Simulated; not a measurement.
**Zn13Sn3Au4: random occupations of a lattice**

This session takes Zn13Sn3Au4 and sets out to place the elements on a lattice in several ways and compare the relaxed cells.

Program: an electronic-structure code. Level of theory: DFT PBE, scalar-relativistic, plane waves, PAW. These are calculated values, not measurements.

## (1) The structure to begin with

The cell holds 20 atoms (Au4Sn3Zn13): a = 7.153 Å, b = 7.153 Å, c = 7.153 Å, α = 80.92°, β = 80.92°, γ = 80.92°.

The sites of an ideal bcc lattice, at a guessed lattice constant, take 4 Au, 13 Zn, 3 Sn (sublattices apart by semicolons), with a shake of 0.02 Å. Warren-Cowley parameters of the first shell (negative: unlike neighbours preferred): Au-Sn -0.04, Au-Zn -0.01, Sn-Zn +0.04. In a cell this small the draw can fall short of the order aimed at.

Its coordinates follow in the input file.

## (2) Relaxation without symmetry, coarse mesh

A cheap relaxation: coarse mesh, no symmetry, loose thresholds.

File input.yaml:

```yaml
crystal:
  lattice:
    - [-4.92336474, 4.92336474, -1.64112158]
    - [-4.92336474, -1.64112158, 4.92336474]
    - [1.64112158, 4.92336474, 4.92336474]
  atoms:
    - { symbol: Zn, position: [0.0010560342, 0.0030545998, 0.0017157901] }
    - { symbol: Zn, position: [0.597364532, 0.1000339575, 0.1043972213] }
    - { symbol: Zn, position: [0.0975473899, 0.6009360072, 0.1029045541] }
    - { symbol: Zn, position: [0.1980895316, 0.2024505725, 0.1982173966] }
    - { symbol: Zn, position: [0.7990206323, 0.2955156952, 0.3010489828] }
    - { symbol: Zn, position: [0.3017353877, 0.7996809715, 0.3020134425] }
    - { symbol: Zn, position: [0.3990473541, 0.3949570329, 0.3960316512] }
    - { symbol: Zn, position: [0.5046372616, 0.9971657313, 0.4957160747] }
    - { symbol: Zn, position: [0.1038104955, 0.1000598097, 0.5980428611] }
    - { symbol: Zn, position: [0.8935645096, 0.903890955, 0.4042295988] }
    - { symbol: Zn, position: [0.1983785123, 0.6977955758, 0.6995598115] }
    - { symbol: Zn, position: [0.3035075018, 0.3003599338, 0.8005263218] }
    - { symbol: Zn, position: [0.9027912195, 0.4001034496, 0.8966855963] }
    - { symbol: Sn, position: [0.698313955, 0.6988275597, 0.1942713567] }
    - { symbol: Sn, position: [0.001517164, 0.5041332426, 0.4990990096] }
    - { symbol: Sn, position: [0.6041789086, 0.6051344039, 0.5947799452] }
    - { symbol: Au, position: [0.5015482536, 0.5016299374, 3.80232e-05] }
    - { symbol: Au, position: [0.7020066317, 0.1984900203, 0.7028815979] }
    - { symbol: Au, position: [0.7917914745, 0.8065730231, 0.8041958833] }
    - { symbol: Au, position: [0.4049582757, 0.8960450448, 0.8987051449] }
  symmetry: { detect: false }
basis:
  ecutwfc: 420
kpoints:
  mp_grid: { grid: [2, 2, 2], shift: [0.5, 0.5, 0.5] }
hamiltonian:
  xc: pbe
scf:
  occupations: { method: gaussian, width: 0.1 }
  lower_state_search: "off"
output:
  forces: true
  stress: true
  eigenvalues: true
relax:
  adjacent_minimum: "off"
  f_tol: 0.04
  max_steps: 50
  cell: { stress_tol: 0.3 }
```

The run is started by

```
> dft run input.yaml --threads 4 --pin off --max-ram 9216MiB --backend cpu --events-out ev --progress --plain --runs-dir out
```

Output, shortened:

```text
Warning: RAYON_NUM_THREADS=4 ignored (pool sized by the plan → 4); use --threads N
[...]
Pseudopotentials: kind: paw
Pseudopotential: Zn, paw, valence charge 12, recommended cutoff 420 eV (normal), Zn.paw
Pseudopotential: Sn, paw, valence charge 14, recommended cutoff 420 eV (normal), Sn.paw
Pseudopotential: Au, paw, valence charge 19, recommended cutoff 420 eV (normal), Au.paw
Functional definition: PBE
[...]
Crystal: 20 atoms, lattice volume = 353.600 Å³
Basis set: ecut = 420 eV, 6909 PW (Γ), exchange–correlation on 96×96×96 points (8 copies of the dense FFT grid, shifted against one another)
Bands: 165, of which v1, the nominal top of the filled ones, is band 137 counted from 1 (136 counted from 0)
[...]
relax step  20: F+E_penalty+E_count = -113819.21868625 eV  Δ(F+E_penalty+E_count) = +6.775e-3 eV  max|allowed force component| = 1.574e-1 eV/Å  Δτ_max = 0.0830 Å  P = +0.004 GPa  Ω = 366.365 Å³  energy of the carried Pulay correction = -1.524e-3 eV  (8 SCF iters, dr2 threshold 3.32e-7 eV, [...]
relax step  21: F+E_penalty+E_count = -113819.23046927 eV  Δ(F+E_penalty+E_count) = -5.008e-3 eV  max|allowed force component| = 1.797e-2 eV/Å  Δτ_max = 0.0415 Å  P = +0.073 GPa  Ω = 366.025 Å³  energy of the carried Pulay correction = -1.345e-3 eV  (10 SCF iters, accepted)
[...]
SCF iter   4: F=-113819.231811 eV  HF=-113819.231811 eV  |F-HF|=6.50e-9  |Δ(HF+E_count)|=   4.56e-6  Δρ=1.14e-6  dr2=2.26e-9  ethr=2.63e-12  ⟨swp⟩=7.0  Hψ=3422  notcnv=0
[...]
```

## (3) More of the same log: elements placed on the bcc lattice at random

Output, continued:

```text
relax step  22: F+E_penalty+E_count = -113819.23181063 eV  Δ(F+E_penalty+E_count) = -1.341e-3 eV  max|allowed force component| = 1.798e-2 eV/Å  Δτ_max = 0.0000 Å  P = +0.071 GPa  Ω = 366.025 Å³  stress off target by 2.24e-1 GPa  SCF on the basis re-selected at this cell (its energy is not comparable with the rows above)  (4 SCF iters)
basis re-selected at this cell: Δ(F+E_penalty+E_count) = -1.341e-3 eV, ΔP = -0.003 GPa vs the last step (what re-selecting the basis moved, of the pressure what is left beyond the Pulay correction that the steps carried, after the strain that the cell walked since its last selection, with what the two solves' SCF thresholds leave and, on support functions, any second-order correction that the steps lacked; it is no measure of the basis error at this ecutwfc). This SCF's stress stands 2.24e-1 GPa from its target on what of the cell is left free (relax.cell.stress_tol is 3.00e-1 GPa) and its largest allowed force component is 1.80e-2 eV/Å (relax.f_tol is 4.00e-2 eV/Å): within both
SCF converged after 4 iterations
Free energy (F): -113819.231811 eV
Harris-Foulkes:  -113819.231811 eV  (|F-HF|=6.50e-9)
Internal energy: -113819.229653 eV  (E = F + TS)
E sigma→0 (E₀):  -113819.230732 eV
Entropy (-TS):   -0.002158 eV (-0.108 meV/atom)
Fermi energy:    11.872379 eV
--- Per-component energies (eV) ---
  E_band       = -898.989828
  E_kinetic    = 4675.017776
  E_local      = -32599.156448  (includes V_loc(G=0)·N_el)
  E_nonlocal   = 8139.608560
  E_hartree    = 14285.943180
  E_xc         = -3847.592898
  E_vxc        = -2069.514231  (∫ρ·V_xc dr)
  E_paw        = -74963.940348  (= ΣΔE_a)
  E_vpaw       = -7616.824383  (= ΣTr[D̂ρ^β])
  E_aug_tail   = 0.000923  (compensation charges beyond the density's cutoff)
  E_ewald      = -29509.110397
  E_smearing   = -0.002158  (= −TS)
  E_closure    = 0.000000  (closes the sum)
  Σ components = -113819.231811   (vs F -113819.231811, Δ=0.00e0)
--- Forces (eV/Å), atoms counted from 1 ---
  atom   1  Zn     0.00313644    -0.00207250     0.00318066
  atom   2  Zn     0.00714648     0.00976208     0.01216602
  atom   3  Zn    -0.00180357    -0.00922469    -0.01142099
  atom   4  Zn     0.00444096     0.00610707     0.00314127
  atom   5  Zn    -0.00818902    -0.00271941    -0.00534451
  atom   6  Zn    -0.00020645     0.00835133     0.00006635
  atom   7  Zn    -0.00099189    -0.01527267    -0.00468188
  atom   8  Zn    -0.00190720    -0.00282124    -0.00188579
  atom   9  Zn     0.00304816    -0.00747640     0.00138596
  atom  10  Zn     0.00852313     0.00619993    -0.00753044
  atom  11  Zn     0.00099499    -0.00496717    -0.00739877
  atom  12  Zn    -0.00172448    -0.00342085     0.00525960
  atom  13  Zn    -0.00645968     0.00750941     0.00921966
  atom  14  Sn    -0.01139440    -0.00668700    -0.01546505
  atom  15  Sn     0.01197354    -0.00052050     0.01797759
  atom  16  Sn    -0.00392212     0.01225509     0.01399503
  atom  17  Au    -0.00794385     0.00240942    -0.00642432
  atom  18  Au    -0.00489676    -0.00223466    -0.00292432
  atom  19  Au     0.00059193    -0.00859778    -0.00430234
  atom  20  Au     0.00957702     0.01342562     0.00098455
  max |Σ_I F_I| component: 6.76e-6 eV/Å
--- Stress (GPa, compression-positive) ---
        0.180293       0.020147      -0.087944
        0.020147       0.004823      -0.029205
       -0.087944      -0.029205       0.026638
  P = ⅓ Tr σ = 0.0706 GPa (0.706 kbar)
--- Band table (eV) ---
  k-point 0: bands = ["-94.3123", "-94.0791", "-94.0534", "-93.9746", "-45.7381", "-45.7326", "-45.7178", "-45.5434", "-45.5243", "-45.5019", "-45.4873", "-45.4548", "-45.4494", "-45.4465", "-45.4056", "-45.3428", "-9.5684", "-9.5561", "-9.5500", "-9.5440", "-9.5410", "-9.5319", "-9.5226", "-9.5150", "-9.5087", "-9.5032", "-9.4942", "-9.4874", "-9.4793", "-9.4748", "-9.4621", "2.1602", "3.4220", "3.6742", "3.8670", "4.0621", "4.0929", "4.1112", "4.1572", "4.1934", "4.2014", "4.2172", "4.2425", "4.2707", "4.2933", "4.3200", "4.3446", "4.3599", "4.3667", "4.3996", "4.4094", "4.4434", "4.4679", "4.4774", "4.4907", "4.5052", "4.5263", "4.5322", "4.5558", "4.5717", "4.5932", "4.6101", "4.6329", "4.6391", "4.6539", "4.6812", "4.6883", "4.7077", "4.7170", "4.7392", "4.7602", "4.7653", "4.7880", "4.8048", "4.8159", "4.8268", "4.8306", "4.8593", "4.8779", "4.8814", "4.8919", "4.9055", "4.9258", "4.9327", "4.9502", "4.9527", "4.9707", "4.9838", "4.9913", "5.0109", "5.0304", "5.0513", "5.0606", "5.0883", "5.0954", "5.1227", "5.1583", "5.1679", "5.1891", "5.2623", "5.3692", "5.5573", "5.7305", "6.1275", "6.3031", "6.6048", "6.6823", "6.8096", "6.8818", "6.9274", "7.0386", "7.0718", "7.1697", "7.2754", "7.3237", "7.3766", "7.4211", "7.5306", "7.5909", "7.6652", "7.7057", "7.7561", "7.9096", "8.0635", "8.3756", "8.7148", "8.8554", "9.3963", "9.7477", "10.0536", "10.3309", "10.4362", "10.7626", "11.0302", "11.2725", "11.4448", "11.7090", "12.0333", "12.4101", "12.6475", "12.7282", "13.1534", "13.3676", "13.6898", "13.9040", "14.2217", "14.5785", "14.7834", "14.9420", "15.3935", "15.5730", "16.0098", "16.2835", "16.8731", "17.0949", "17.4922", "17.6333", "17.7556", "18.1000", "18.1860", "18.3633", "18.6384", "18.7740", "18.8896", "19.0398"]
  k-point 1: bands = ["-94.3123", "-94.0791", "-94.0534", "-93.9746", "-45.7381", "-45.7326", "-45.7178", "-45.5434", "-45.5243", "-45.5019", "-45.4873", "-45.4548", "-45.4494", "-45.4465", "-45.4056", "-45.3428", "-9.5684", "-9.5561", "-9.5500", "-9.5440", "-9.5410", "-9.5319", "-9.5225", "-9.5151", "-9.5087", "-9.5032", "-9.4942", "-9.4875", "-9.4793", "-9.4748", "-9.4621", "2.2068", "3.2594", "3.6406", "3.8885", "4.0347", "4.0810", "4.1096", "4.1434", "4.1686", "4.2052", "4.2254", "4.2596", "4.2808", "4.3125", "4.3270", "4.3505", "4.3643", "4.3897", "4.4151", "4.4291", "4.4451", "4.4593", "4.4782", "4.4987", "4.5179", "4.5234", "4.5490", "4.5594", "4.5865", "4.6021", "4.6090", "4.6219", "4.6401", "4.6561", "4.6704", "4.6816", "4.7018", "4.7179", "4.7306", "4.7366", "4.7529", "4.7748", "4.7859", "4.8045", "4.8158", "4.8300", "4.8444", "4.8653", "4.8727", "4.8983", "4.9132", "4.9232", "4.9353", "4.9559", "4.9654", "4.9693", "4.9818", "5.0006", "5.0179", "5.0412", "5.0591", "5.0693", "5.0793", "5.0972", "5.1153", "5.1390", "5.1598", "5.1821", "5.2459", "5.3960", "5.7359", "6.0743", "6.2099", "6.4393", "6.5763", "6.6543", "6.7440", "6.7855", "6.9691", "7.0398", "7.0508", "7.1410", "7.2053", "7.2763", "7.3453", "7.4645", "7.5210", "7.6186", "7.6549", "7.7152", "7.7901", "7.8650", "8.0010", "8.1755", "8.3977", "8.9618", "9.2028", "9.3650", "10.1261", "10.4323", "10.6015", "10.7786", "10.8923", "11.1140", "11.3291", "11.6542", "12.1892", "12.4889", "12.9963", "13.2373", "13.6654", "13.8928", "14.0766", "14.4205", "14.5818", "14.8012", "14.8879", "14.9746", "15.3061", "15.4574", "15.7049", "15.8826", "16.1895", "16.4078", "16.5591", "16.8391", "17.0833", "17.4304", "17.5944", "17.8340", "18.0288", "18.2821", "18.5521", "19.1458"]
  k-point 2: bands = ["-94.3123", "-94.0791", "-94.0534", "-93.9746", "-45.7381", "-45.7326", "-45.7178", "-45.5434", "-45.5243", "-45.5019", "-45.4873", "-45.4548", "-45.4494", "-45.4465", "-45.4056", "-45.3428", "-9.5685", "-9.5561", "-9.5500", "-9.5440", "-9.5410", "-9.5319", "-9.5226", "-9.5151", "-9.5086", "-9.5032", "-9.4942", "-9.4875", "-9.4793", "-9.4748", "-9.4621", "2.2515", "3.1981", "3.6377", "3.9118", "3.9920", "4.0622", "4.1047", "4.1545", "4.1679", "4.2123", "4.2358", "4.2576", "4.2781", "4.3124", "4.3371", "4.3474", "4.3774", "4.3876", "4.4008", "4.4335", "4.4445", "4.4611", "4.4687", "4.4980", "4.5079", "4.5171", "4.5326", "4.5581", "4.5655", "4.5842", "4.6047", "4.6248", "4.6307", "4.6500", "4.6775", "4.6888", "4.6989", "4.7213", "4.7362", "4.7613", "4.7725", "4.7876", "4.7940", "4.8071", "4.8163", "4.8338", "4.8491", "4.8615", "4.8813", "4.8852", "4.9092", "4.9203", "4.9419", "4.9476", "4.9695", "4.9802", "4.9912", "4.9971", "5.0120", "5.0365", "5.0547", "5.0560", "5.0852", "5.1009", "5.1250", "5.1337", "5.1499", "5.1960", "5.2239", "5.3699", "5.7250", "5.9837", "6.1629", "6.3279", "6.6301", "6.7315", "6.8319", "6.8835", "6.9859", "7.0587", "7.1006", "7.1620", "7.2569", "7.3188", "7.3415", "7.4010", "7.5134", "7.5701", "7.6325", "7.6870", "7.8005", "8.0337", "8.1290", "8.3361", "8.5412", "8.8508", "9.2854", "9.5547", "9.8096", "10.2583", "10.4160", "10.6015", "10.6754", "10.9177", "11.1787", "11.3143", "12.2251", "12.3986", "13.4259", "13.5582", "13.7844", "13.9359", "14.2502", "14.4155", "14.5612", "14.7506", "14.8533", "15.1173", "15.2524", "15.5973", "15.6891", "15.8508", "16.0370", "16.2981", "16.4827", "17.4633", "17.5269", "17.8196", "18.0603", "18.2653", "18.3728", "18.4269", "18.6092", "18.7940"]
  k-point 3: bands = ["-94.3123", "-94.0791", "-94.0534", "-93.9746", "-45.7381", "-45.7326", "-45.7178", "-45.5434", "-45.5243", "-45.5019", "-45.4873", "-45.4548", "-45.4494", "-45.4465", "-45.4056", "-45.3428", "-9.5685", "-9.5561", "-9.5500", "-9.5440", "-9.5410", "-9.5319", "-9.5226", "-9.5150", "-9.5087", "-9.5032", "-9.4942", "-9.4875", "-9.4793", "-9.4748", "-9.4621", "2.3836", "2.9919", "3.5421", "3.9021", "4.0034", "4.1060", "4.1170", "4.1370", "4.1838", "4.2021", "4.2224", "4.2532", "4.2792", "4.3019", "4.3283", "4.3447", "4.3596", "4.3829", "4.3898", "4.4147", "4.4390", "4.4612", "4.4861", "4.4911", "4.5115", "4.5274", "4.5402", "4.5757", "4.5836", "4.5913", "4.6203", "4.6287", "4.6525", "4.6576", "4.6702", "4.6938", "4.7030", "4.7124", "4.7384", "4.7476", "4.7690", "4.7815", "4.7925", "4.8076", "4.8317", "4.8353", "4.8486", "4.8684", "4.8886", "4.8970", "4.9043", "4.9134", "4.9287", "4.9341", "4.9507", "4.9638", "4.9709", "4.9900", "5.0106", "5.0191", "5.0459", "5.0538", "5.0832", "5.0991", "5.1135", "5.1304", "5.1584", "5.1858", "5.2157", "5.5111", "5.9017", "6.0513", "6.2310", "6.4688", "6.5825", "6.6261", "6.7185", "6.8705", "6.9710", "7.0186", "7.1264", "7.2099", "7.2691", "7.3392", "7.3663", "7.4664", "7.5561", "7.6364", "7.6792", "7.7318", "7.8532", "7.9743", "8.1902", "8.4300", "8.5920", "8.9386", "9.0975", "9.1365", "9.5796", "9.7921", "10.2046", "10.3693", "10.5311", "11.1064", "11.2133", "11.4795", "12.6392", "13.0440", "13.2757", "13.4547", "13.6818", "14.0040", "14.2362", "14.5299", "14.6847", "14.8779", "15.0561", "15.2665", "15.6179", "15.8314", "16.0158", "16.1293", "16.2534", "16.4517", "16.6667", "16.9533", "17.0707", "17.2523", "17.5181", "17.6654", "17.7682", "18.0027", "18.3526", "18.5699"]
--- Relaxed structure (20 steps of the walk, 18 accepted, 2 SCFs on fresh bases) ---
  F+E_penalty+E_count = -113819.23181063 eV   max|allowed force component| = 1.798e-2 eV/Å   (the final SCF, on the basis selected at the relaxed cell)
  cell:  # Å, volume = 366.0250 Å³
    - [-5.935720487181579, 5.600623806155821, -1.9334770077713475]
    - [-5.106428402490038, -1.6510829555500552, 3.9599297087450744]
    - [1.9304795365986627, 5.022878252524312, 4.211476239805107]
  atoms:
    - { symbol: Zn, position: [-0.02048830372969417, 0.0185850678401631, -0.00022583142837460587] }
    - { symbol: Zn, position: [0.5968706612647987, 0.0909512337997171, -0.06491964652538128] }
    - { symbol: Zn, position: [0.12572891680704637, 0.6387845014788216, 0.07998012114630576] }
    - { symbol: Zn, position: [0.28989010345811744, 0.19657370039126357, 0.24395744545554704] }
    - { symbol: Zn, position: [0.7437009408397289, 0.2865864763686827, 0.205319239095071] }
    - { symbol: Zn, position: [0.29998540437918547, 0.8170856387518997, 0.3254020532115116] }
    - { symbol: Zn, position: [0.4225071256419375, 0.4037505635629449, 0.47457952051442576] }
    - { symbol: Zn, position: [0.4713524842174729, 1.005955122216963, 0.5524017294468868] }
    - { symbol: Zn, position: [0.12443734419650973, 0.09550903859993456, 0.6192130694210791] }
    - { symbol: Zn, position: [0.9612969454051888, 0.8815818611028561, 0.38989139223665575] }
    - { symbol: Zn, position: [0.1807019102018927, 0.6893699080156025, 0.6780399907625069] }
    - { symbol: Zn, position: [0.29073238210593605, 0.3203349328345696, 0.8308589476195952] }
    - { symbol: Zn, position: [0.9500502074366032, 0.4002641330565289, 0.906915172319311] }
    - { symbol: Sn, position: [0.6762985196464034, 0.7486883240999391, 0.2022112623918238] }
    - { symbol: Sn, position: [-0.03769113137247762, 0.4466254970299098, 0.4387156058573595] }
    - { symbol: Sn, position: [0.5766494131982076, 0.6054266983945544, 0.7248773880820012] }
    - { symbol: Au, position: [0.4595605424115512, 0.47261500629809705, 0.09734606827979284] }
    - { symbol: Au, position: [0.7329667532679267, 0.18165405619650216, 0.5796393683475757] }
    - { symbol: Au, position: [0.8469473949084765, 0.7749320173806398, 0.7744448738828837] }
    - { symbol: Au, position: [0.3133674109151891, 0.931563746180408, 0.9364124934834206] }
```

It took 98 s on 4 threads of AMD EPYC 9R45 (Zen 5), shared host; peak memory 1.5 GiB.

The steps of the relaxation:

| step | energy from step 1 (eV/cell) | largest force component (eV/Å) | pressure (GPa) | volume (Å³) |
| --- | --- | --- | --- | --- |
| 1 | 0.0000 | 1.7482 | 2.33 | 353.60 |
| 2 | -1.2295 | 0.6773 | -0.19 | 361.86 |
| 3 | -2.0190 | 0.3482 | 0.51 | 359.75 |
| 4 | -2.8975 | 0.4355 | 1.20 | 357.63 |
| 5 | -3.3951 | 0.6793 | 1.35 | 357.51 |
| 6 | -3.7479 | 0.3653 | -0.02 | 362.27 |
| 7 | -3.9688 | 0.2687 | 0.03 | 361.59 |
| 8 | -4.1157 | 0.4237 | 0.10 | 360.91 |
| 9 | -4.2929 | 0.3474 | 0.11 | 360.81 |
| 10 | -4.4492 | 0.1913 | 0.05 | 362.20 |
| 11 | -4.5860 | 0.1020 | -0.22 | 365.17 |
| 12 | -4.6365 | 0.2593 | -0.01 | 365.71 |
| 13 | -4.7251 | 0.0999 | -0.01 | 364.54 |
| 14x | -4.6496 | 0.1049 | -0.09 | 364.42 |
| 15 | -4.7403 | 0.1161 | 0.11 | 363.85 |
| 16 | -4.7416 | 0.0954 | -0.31 | 364.80 |
| 17 | -4.7499 | 0.0341 | 0.03 | 363.35 |
| 18 | -4.8402 | 0.0362 | 0.46 | 363.35 |
| 19 | -4.8495 | 0.0463 | 0.12 | 365.48 |
| 20x | -4.8427 | 0.1574 | 0.00 | 366.37 |
| 21 | -4.8545 | 0.0180 | 0.07 | 366.02 |
| 22 | -4.8558 | 0.0180 | 0.07 | 366.02 |

Step 1 is the start. Steps 18, 22 repeat the geometry before on a plane-wave basis chosen anew for that cell, so the energy can jump there without any move; the table keeps such jumps. 2 steps were tried and not accepted (14, 20; marked x where the table lists them).

| input's cell | before | after | change |
| --- | --- | --- | --- |
| a (Å) | 7.153 | 8.387 | +17.2 % |
| b (Å) | 7.153 | 6.670 | -6.8 % |
| c (Å) | 7.153 | 6.833 | -4.5 % |
| α (°) | 80.92 | 91.85 | +10.94° |
| β (°) | 80.92 | 81.44 | +0.53° |
| γ (°) | 80.92 | 76.13 | -4.78° |
| volume (Å³/atom) | 17.68 | 18.30 | +3.5 % |

The atom that moved most is Zn2, by 1.16 Å, apart from the change of the cell.

(Part 1 of 3 ends here.)
